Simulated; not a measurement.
# ScB4: one candidate of a structure search, part 2 of 2

Aim: relax a trial structure of ScB4 and see where it ends.

DFT PBE, scalar-relativistic, plane waves, PAW. Earlier steps stand in the parts before.

## Step 4: Spin check on a coarse mesh

input.yaml reads:

```yaml
crystal:
  lattice:
    - [4.1197415229, 0.0, 0.0]
    - [0.0, 4.1197415229, 0.0]
    - [0.0, 0.0, 4.1964631281]
  atoms:
    - { symbol: Sc, position: [0.0, 0.0, 0.5], spin: 1.0 }
    - { symbol: B, position: [0.3044706805, 0.0, 0.0] }
    - { symbol: B, position: [0.6955293195, 0.0, 0.0] }
    - { symbol: B, position: [0.0, 0.3044706805, 0.0] }
    - { symbol: B, position: [0.0, 0.6955293195, 0.0] }
basis:
  ecutwfc: 420
kpoints:
  mp_grid: { grid: [4, 4, 4] }
hamiltonian:
  xc: pbe
scf:
  occupations: { method: gaussian, width: 0.1 }
  lower_state_search: "off"
output:
  forces: true
  stress: true
  eigenvalues: true
  populations: true
magnetization:
  spin_polarized: true
```

On the command line:

```sh
$ dft run input.yaml --threads 1 --pin off --max-ram 2560MiB --backend cpu --events-out ev --progress --plain --runs-dir out
```

The program printed, shortened:

```text
[...]
SCF converged after 16 iterations
Magnetization: -0.0000 μB (11.5000 up, 11.5000 down)
Absolute magnetization: 0.0000 μB (∫|ρ↑−ρ↓|, with the PAW one-centre terms)
Spin contamination: 0.0000 ħ² per cell (⟨S²⟩ above its minimum at these occupations)
Per-site moments (μB) at R_I (Å): [(3.682264417080305e-7, 1.0083870920042146), (-3.4682118577509856e-7, 0.6645624616030378), (-3.468211857750985e-7, 0.6645624616030378), (-3.4682118584889477e-7, 0.6645624616030378), (-3.468211858488946e-7, 0.6645624616030378)]
Free energy (F): -2757.434273 eV
[...]
E sigma→0 (E₀):  -2757.430943 eV
Entropy (-TS):   -0.006659 eV (-1.332 meV/atom)
Fermi energy:    5.189641 eV
[...]
--- Forces (eV/Å), atoms counted from 1 ---
  atom   1  Sc     0.00000000     0.00000000     0.00000000
  atom   2  B     -0.13429669     0.00000000     0.00000000
  atom   3  B      0.13429669     0.00000000    -0.00000000
  atom   4  B     -0.00000000    -0.13429669     0.00000000
  atom   5  B      0.00000000     0.13429669    -0.00000000
[...]
--- Stress (GPa, compression-positive) ---
       -0.586712       0.000000       0.000000
        0.000000      -0.586712       0.000000
        0.000000       0.000000       0.391705
  P = ⅓ Tr σ = -0.2606 GPa (-2.606 kbar)
--- Band table (eV; the first three rows and the last of 36) ---
  k-point 0 ↑: bands = ["-44.1619", "-22.8450", "-22.8450", "-22.7379", "-5.8580", "0.3979", "0.4283", "1.5574", "1.5574", "2.8270", "5.6546", "5.6546", "5.9485", "6.8570", "7.3045", "8.6939", "8.8639"]
[...]
--- Löwdin populations: 5 sites ---
  site symbol       q [e]    m [muB]
     0     Sc      9.7671     0.0000
     1      B      3.2843    -0.0000
     2      B      3.2843    -0.0000
     3      B      3.2843    -0.0000
     4      B      3.2843    -0.0000
  spilling = 0.004155 (of n_electrons = 23.000000)
```

Run time: 6 s. Hardware: 1 thread of Arm Neoverse V1, shared host; peak memory 0.33 GiB.

Per atom:

```tsv
atom	Löwdin electrons
Sc1	9.77
B2	3.28
B3	3.28
B4	3.28
B5	3.28
```

The same cell is solved with trial moments on Sc. The largest site moment that stays is 0.00 μB and the cell's total 0.00 μB. The workflow keeps spin only above 0.25 μB on a site, so the next run goes without spin.

## Step 5: Final relaxation

The end of the coarse run is made exact in the group found at a tolerance of 0.06 Å and reduced to its primitive cell.

input.yaml reads:

```yaml
crystal:
  lattice:
    - [4.1197415229, 0.0, 0.0]
    - [0.0, 4.1197415229, 0.0]
    - [0.0, 0.0, 4.1964631281]
  atoms:
    - { symbol: Sc, position: [0.0, 0.0, 0.5] }
    - { symbol: B, position: [0.3044706805, 0.0, 0.0] }
    - { symbol: B, position: [0.6955293195, 0.0, 0.0] }
    - { symbol: B, position: [0.0, 0.3044706805, 0.0] }
    - { symbol: B, position: [0.0, 0.6955293195, 0.0] }
basis:
  ecutwfc: 420
kpoints:
  mp_grid: { grid: [10, 10, 10] }
hamiltonian:
  xc: pbe
scf:
  occupations: { method: gaussian, width: 0.1 }
output:
  forces: true
  stress: true
  eigenvalues: true
relax:
  adjacent_minimum: "off"
  f_tol: 0.01
  max_steps: 80
  cell: { stress_tol: 0.05 }
```

On the command line:

```sh
$ dft run input.yaml --threads 1 --pin off --max-ram 2560MiB --backend cpu --events-out ev --progress --plain --runs-dir out
```

The program printed, shortened:

```text
Warning: RAYON_NUM_THREADS=1 ignored (pool sized by the plan → 1); use --threads N
[...]
Pseudopotentials: kind: paw
Pseudopotential: Sc, paw, valence charge 11, recommended cutoff 420 eV (normal), Sc.paw
Pseudopotential: B, paw, valence charge 3, recommended cutoff 420 eV (normal), B.paw
Functional definition: PBE
[...]
Crystal: 5 atoms, lattice volume = 71.224 Å³
Basis set: ecut = 420 eV, 1359 PW (Γ), exchange–correlation on 60×60×60 points (8 copies of the dense FFT grid, shifted against one another)
Bands: 17, of which v1, the nominal top of the filled ones, is band 12 counted from 1 (11 counted from 0)
Symmetry: 16 space group operations
Space group: P4/mmm (ITA 123), of the structure as read, at distance tolerance 4.1e-5 Å
k-points: 126 of 1000
[...]
SCF iter   1: F=—  HF=-2757.370430 eV  |F-HF|=—  |Δ(HF+E_count)|=         —  Δρ=7.42e-3  dr2=4.11e-2  ethr=1.77e-3  ⟨swp⟩=5.3  Hψ=10440  notcnv=0
[...]
--- Relaxed structure (3 steps of the walk, 3 accepted, 1 SCFs on fresh bases) ---
  F+E_penalty+E_count = -2757.36189423 eV   max|allowed force component| = 1.634e-3 eV/Å   (the final SCF, on the basis selected at the relaxed cell)
  cell:  # Å, volume = 71.1276 Å³
    - [4.114911495370949, -2.9908137186139573e-36, -1.052766428952113e-33]
    - [-2.9908137186139573e-36, 4.114911495370949, -1.2262336246317225e-34]
    - [-1.1211161932893984e-33, -1.2490696718713405e-34, 4.200653524851663]
  atoms:
    - { symbol: Sc, position: [-7.895171333872377e-21, -2.6317237779575518e-21, 0.49999999999999994] }
    - { symbol: B, position: [0.30460662065894567, -2.6317237779575755e-21, 5.077037342975576e-35] }
    - { symbol: B, position: [0.6953933793410543, -2.6317237779575747e-21, -4.962302035789682e-35] }
    - { symbol: B, position: [-7.89517133387274e-21, 0.30460662065894567, -8.605148038941635e-37] }
    - { symbol: B, position: [-7.895171333872744e-21, 0.6953933793410543, 6.310441895223883e-36] }
```

Run time: 35 s. Hardware: 1 thread of Arm Neoverse V1, shared host; peak memory 0.43 GiB.

The steps of the relaxation:

| step | E - E(step 1) (eV/cell) | largest force component (eV/Å) | pressure (GPa) | volume (Å³) |
| --- | --- | --- | --- | --- |
| 1 | 0.0000 | 0.0423 | -0.19 | 71.22 |
| 2 | -0.0003 | 0.0137 | -0.12 | 71.20 |
| 3 | -0.0004 | 0.0015 | -0.01 | 71.13 |
| 4 | -0.0003 | 0.0016 | -0.02 | 71.13 |

Step 1 is the start. Step 4 repeats the geometry before it on a plane-wave basis chosen anew for that cell, so its energy need not be comparable with the rows above.

|  | before | after | change |
| --- | --- | --- | --- |
| a (Å) | 4.120 | 4.115 | -0.1 % |
| b (Å) | 4.120 | 4.115 | -0.1 % |
| c (Å) | 4.196 | 4.201 | +0.1 % |
| volume (Å³/atom) | 14.24 | 14.23 | -0.1 % |
| shortest distance (Å) | 1.611 | 1.608 | -0.2 % |
| space group (0.01 Å) | P4/mmm | P4/mmm | same |

Forces and stress were held to the start's 16 operations: a distortion of lower symmetry was not tested.

## Step 6: Results

What follows sums up all 2 parts. Changes of volume or cell count from the first structure of part 1.

| quantity | value |
| --- | --- |
| symmetry at the end (tolerance 0.05 Å) | space group P4/mmm (No. 123) |
| conventional cell | a = 4.115 Å, b = 4.115 Å, c = 4.201 Å, α = 90.00°, β = 90.00°, γ = 90.00° |
| volume | 14.23 Å³/atom |
| energy over the elements | +0.42 eV/atom |
| gap on the mesh | none (metal) |

In words: The space group P4/mmm (No. 123) is kept, and the volume per atom grows by 56.4 % from the first guess. With a positive formation energy it can't be a ground state. No finished test with a distortion of lower symmetry is shown, so the end may be a saddle point. Other magnetic orders were not searched.
